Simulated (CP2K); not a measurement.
**CH3AlF2O (SMILES C[O][Al]([F])[F]) at GFN1-xTB**

What is the vertical singlet–triplet gap of CH3AlF2O at GFN1-xTB? 

The calculation is run with CP2K 2026.2.

9 further runs of the same task are left out: 6 that didn't finish, 3 set aside as unsound or not needed. Runs told in other sessions of the task aren't counted.

### Step 1. The molecule

CH3AlF2O has 8 atoms, charge 0, and is taken as a singlet. As SMILES, `C[O][Al]([F])[F]`. Geometry: relaxed at PBE0-D4/def2-TZVP.

Bond lengths: C1–O2 1.401 Å, O2–Al3 1.661 Å, Al3–F4 1.634 Å, Al3–F5 1.639 Å, C1–H6 1.095 Å, C1–H7 1.094 Å, C1–H8 1.094 Å. Angles: C1–O2–Al3 136.9°, O2–Al3–F4 119.6°, O2–Al3–F5 122.1°, F4–Al3–F5 118.3°, O2–C1–H6 112.5°, O2–C1–H7 109.7°, O2–C1–H8 109.7°, H6–C1–H7 108.4°, H6–C1–H8 108.4°, H7–C1–H8 108.1°.

### Step 2. The energy at GFN1-xTB

The input, molecule.xyz:

```xyz
8

C     -0.239000     0.900700     0.881500
O     -0.459800    -0.316300     0.222600
Al     0.227600    -1.156300    -1.035300
F     -0.392600    -2.602700    -1.474500
F      1.520300    -0.581200    -1.861800
H      0.609600     1.454200     0.465200
H     -0.042800     0.715700     1.941600
H     -1.131100     1.528900     0.804800
```

The input, gas.inp:

```
&GLOBAL
    PROJECT_NAME gas
    RUN_TYPE ENERGY
    PRINT_LEVEL MEDIUM
&END GLOBAL

&FORCE_EVAL
    METHOD QS
    &DFT
        &QS
            METHOD XTB
            EPS_DEFAULT 1.0E-10
            &XTB
                GFN_TYPE 1
                CHECK_ATOMIC_CHARGES F
            &END XTB
        &END QS
        ! isolated system
        &POISSON
            PERIODIC NONE
            POISSON_SOLVER ANALYTIC
        &END POISSON
        ! SCF settings
        &SCF
            SCF_GUESS ATOMIC
            EPS_SCF 1.0E-07
            MAX_SCF 150
            ADDED_MOS 8
            &DIAGONALIZATION
                ALGORITHM STANDARD
            &END DIAGONALIZATION
            &MIXING
                METHOD BROYDEN_MIXING
                ALPHA 0.3
                NBUFFER 8
            &END MIXING
            &SMEAR ON
                METHOD FERMI_DIRAC
                ELECTRONIC_TEMPERATURE [K] 300
            &END SMEAR
        &END SCF
        &PRINT
            &MOMENTS
                PERIODIC F
                REFERENCE COM
                MAX_MOMENT 1
            &END MOMENTS
            &MO ON
                ENERGIES T
                OCCUPATION_NUMBERS T
                NDIGITS 6
                &EACH
                    QS_SCF 0
                &END EACH
                ADD_LAST NUMERIC
            &END MO
            &HIRSHFELD OFF
            &END HIRSHFELD
        &END PRINT
    &END DFT
    ! atoms, cell and kinds
    &SUBSYS
        ! vacuum box
        &CELL
            ABC 14.7 16.1 15.8
            PERIODIC NONE
        &END CELL
        &TOPOLOGY
            COORD_FILE_NAME molecule.xyz
            COORD_FILE_FORMAT XYZ
            &CENTER_COORDINATES
            &END CENTER_COORDINATES
        &END TOPOLOGY
    &END SUBSYS
&END FORCE_EVAL
```

On the command line:

```sh
$ OMP_NUM_THREADS=1 cp2k.psmp gas.inp > gas.out
```

The program printed:

```text
CP2K| version string:                                       CP2K version 2026.2
[...]
 GLOBAL| Method name                                                        CP2K
[...]
 GLOBAL| Run type                                                         ENERGY
[...]
                             - Atoms:                                          8
[...]
                             - Spherical basis functions:                     31
[...]
 Number of electrons:                                                         30
[...]
     1 NoMix/Diag. 0.30E+00    0.0     1.96526155       -19.7927518402 -1.98E+01
[...]
    83 Broy./Diag. 0.30E+00    0.0     0.00000007       -20.1670471670  3.89E-07
  *** SCF run converged in    83 steps ***
[...]
  Fermi energy:                                                -0.35294052421062
[...]
 TB_DIPOLE| Moment [Debye]         -0.11807603       2.30039862       1.75716171
 TB_DIPOLE| Derivative [a.u.]       0.00000000       0.00000000       0.00000000
[...]
 ENERGY| Total FORCE_EVAL ( QS ) energy [hartree]            -20.167047167024400
[...]
```

Run time: 0.34 s. Hardware: 1 thread of Arm Neoverse V2, shared host.

### Step 3. The triplet at the same level

molecule.xyz is that of step 2.

The input, mol.inp:

```
&GLOBAL
   PROJECT mol
   RUN_TYPE ENERGY
   PRINT_LEVEL MEDIUM
&END GLOBAL

&FORCE_EVAL
   METHOD Quickstep
   &DFT
      CHARGE 0
      MULTIPLICITY 3
      UKS T
      &QS
         METHOD XTB
         EPS_DEFAULT 1.0E-10
         &XTB
            GFN_TYPE 1
            CHECK_ATOMIC_CHARGES F
         &END XTB
      &END QS
      &POISSON
         PERIODIC NONE
         POISSON_SOLVER ANALYTIC
      &END POISSON
      &SCF
         SCF_GUESS ATOMIC
         EPS_SCF 1.0E-07
         MAX_SCF 40
         &OT ON
            MINIMIZER CG
            PRECONDITIONER FULL_SINGLE_INVERSE
         &END OT
         &OUTER_SCF
            EPS_SCF 1.0E-07
            MAX_SCF 10
         &END OUTER_SCF
      &END SCF
      &PRINT
         &MOMENTS
            PERIODIC F
            REFERENCE COM
            MAX_MOMENT 1
         &END MOMENTS
         &MO_CUBES
            NLUMO 3
            NHOMO -1
            WRITE_CUBE F
         &END MO_CUBES
         &HIRSHFELD OFF
         &END HIRSHFELD
      &END PRINT
   &END DFT
   &SUBSYS
      &CELL
         ABC [angstrom] 14.7 16.1 15.8
         PERIODIC NONE
      &END CELL
      &TOPOLOGY
         COORD_FILE_NAME molecule.xyz
         COORD_FILE_FORMAT XYZ
         &CENTER_COORDINATES
         &END CENTER_COORDINATES
      &END TOPOLOGY
   &END SUBSYS
&END FORCE_EVAL
```

On the command line:

```sh
$ OMP_NUM_THREADS=1 cp2k.psmp mol.inp > mol.out
```

The program printed:

```text
CP2K| version string:                                       CP2K version 2026.2
[...]
 GLOBAL| Method name                                                        CP2K
[...]
 GLOBAL| Run type                                                         ENERGY
[...]
                             - Atoms:                                          8
[...]
                             - Spherical basis functions:                     31
[...]
 Number of electrons:                                                         16
[...]
     1 OT CG       0.80E-01    0.0     0.06850861       -19.6325093272 -1.96E+01
[...]
    26 OT CG       0.24E+00    0.0     0.00000007       -19.9728861414 -3.98E-12
  *** SCF run converged in    26 steps ***
[...]
 TB_DIPOLE| Moment [Debye]         -0.21476668       4.10039373       3.23055903
 TB_DIPOLE| Derivative [a.u.]       0.00000000       0.00000000       0.00000000
[...]
 ENERGY| Total FORCE_EVAL ( QS ) energy [hartree]            -19.972886141407603
[...]
```

It took 2.2 s on 1 thread of Arm Neoverse V2, shared host.

### Step 4. Summary of results

At GFN1-xTB:

```
                                          quantity         value
                             singlet: total energy  -20.16705 Eh
singlet: dipole moment (from atomic charges alone)        2.90 D
                              singlet: HOMO energy     -13.07 eV
                              singlet: LUMO energy      -8.71 eV
                            singlet: HOMO–LUMO gap       4.36 eV
                        singlet: dispersion energy  -4.47 kJ/mol
                             triplet: total energy  -19.97289 Eh
triplet: dipole moment (from atomic charges alone)        5.22 D
       triplet: HOMO energy (highest over α and β)      -7.78 eV
                        triplet: dispersion energy  -4.47 kJ/mol
  vertical energy of the triplet above the singlet      5.283 eV
```

The method runs without spin polarisation, so open shells lack the exchange term that lowers high spin: such gaps come out too high and can have the wrong sign. At this shape the triplet lies 5.28 eV (122 kcal/mol) above the singlet. The dipole (singlet) comes from point charges on the atoms alone, without atomic dipoles, so it is partial. The dipole (triplet) comes from point charges on the atoms alone, without atomic dipoles, so it is partial.
